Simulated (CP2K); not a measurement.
# A workflow on C2H7FNSi− (SMILES CN[Si-](C)F), part 2 of 3

CP2K 2026.2.

**3. The triplet: energy and gradient at PM6 (run 2)**

Contents of molecule.pdb:

```
HETATM    1 C    MOL A   1       8.505   8.802  10.361  1.00  0.00           C
HETATM    2 N    MOL A   1       9.720   9.393  10.961  1.00  0.00           N
HETATM    3 Si   MOL A   1      11.239  10.015  10.346  1.00  0.00          SI
HETATM    4 C    MOL A   1      11.556   9.092   8.660  1.00  0.00           C
HETATM    5 F    MOL A   1      11.321  11.595   9.856  1.00  0.00           F
HETATM    6 H    MOL A   1       7.673   9.522  10.320  1.00  0.00           H
HETATM    7 H    MOL A   1       8.722   8.486   9.327  1.00  0.00           H
HETATM    8 H    MOL A   1       8.172   7.914  10.918  1.00  0.00           H
HETATM    9 H    MOL A   1       9.593   9.586  11.957  1.00  0.00           H
HETATM   10 H    MOL A   1      12.524   9.431   8.281  1.00  0.00           H
HETATM   11 H    MOL A   1      10.790   9.285   7.914  1.00  0.00           H
HETATM   12 H    MOL A   1      11.603   8.023   8.879  1.00  0.00           H
END
```

Contents of mol.inp:

```
&FORCE_EVAL
  METHOD Quickstep
  &DFT
    CHARGE -1
    MULTIPLICITY 3
    LSD T
    ! Quickstep
    &QS
      METHOD PM6
      EPS_DEFAULT 1.0E-10
      &SE
        &COULOMB
          CUTOFF [angstrom] 50
          RC_RANGE [angstrom] 0
        &END COULOMB
        &EXCHANGE
          CUTOFF [angstrom] 50
          RC_RANGE [angstrom] 0
        &END EXCHANGE
      &END SE
    &END QS
    ! isolated system
    &POISSON
      PERIODIC NONE
      POISSON_SOLVER ANALYTIC
    &END POISSON
    &SCF
      SCF_GUESS ATOMIC
      EPS_SCF 1.0E-07
      MAX_SCF 150
      ADDED_MOS 2
      &DIAGONALIZATION
        ALGORITHM STANDARD
      &END DIAGONALIZATION
      &MIXING
        METHOD DIRECT_P_MIXING
        ALPHA 0.4
      &END MIXING
    &END SCF
    &PRINT
      &MOMENTS
        PERIODIC F
        REFERENCE COM
        MAX_MOMENT 1
      &END MOMENTS
      &MO ON
        ENERGIES T
        OCCUPATION_NUMBERS T
        NDIGITS 6
        &EACH
          QS_SCF 0
        &END EACH
        ADD_LAST NUMERIC
      &END MO
      &HIRSHFELD OFF
      &END HIRSHFELD
    &END PRINT
  &END DFT
  ! structure
  &SUBSYS
    ! box in angstrom
    &CELL
      ABC [angstrom] 20.9 19.7 20
      PERIODIC NONE
    &END CELL
    &TOPOLOGY
      COORD_FILE_NAME molecule.pdb
      COORD_FILE_FORMAT PDB
      CONN_FILE_FORMAT OFF
      &CENTER_COORDINATES
      &END CENTER_COORDINATES
    &END TOPOLOGY
  &END SUBSYS
  ! extra output
  &PRINT
    &FORCES ON
    &END FORCES
  &END PRINT
&END FORCE_EVAL

&GLOBAL
  PROJECT_NAME mol
  RUN_TYPE ENERGY_FORCE
  PRINT_LEVEL MEDIUM
&END GLOBAL
```

Launch:

```
$ OMP_NUM_THREADS=1 cp2k.psmp -i mol.inp > mol.out 2>&1
```

Log, cut to the lines that bear on the results:

```text
CP2K| version string:                                       CP2K version 2026.2
[...]
 GLOBAL| Method name                                                        CP2K
[...]
 GLOBAL| Run type                                                   ENERGY_FORCE
[...]
                             - Atoms:                                         12
[...]
                             - Spherical basis functions:                     32
[...]
 Number of electrons:                                                         17
[...]
  *** SCF run converged in    65 steps ***
  Core-core repulsion energy [eV]:                           2131.74166825867542
  Core Hamiltonian energy [eV]:                             -1770.43113114185098
  Two-electron integral energy [eV]:                        -2851.88786814094146
  Electronic energy [eV]:                                   -3196.37506521232172
  Total energy [eV]:                                        -1064.63339695364630
  Atomic reference energy [eV]:                              1061.72516517428835
  Heat of formation [kcal/mol]:                               -67.06542336771408
[...]
 ENERGY| Total FORCE_EVAL ( QS ) energy [hartree]            -39.124559139138917
[...]
```

It took 1.9 s on 1 thread of Intel Xeon Platinum 8259CL at 2.50GHz (Skylake/Cascade Lake), shared host; peak memory 0.19 GiB.

[end of part 2 of 3]
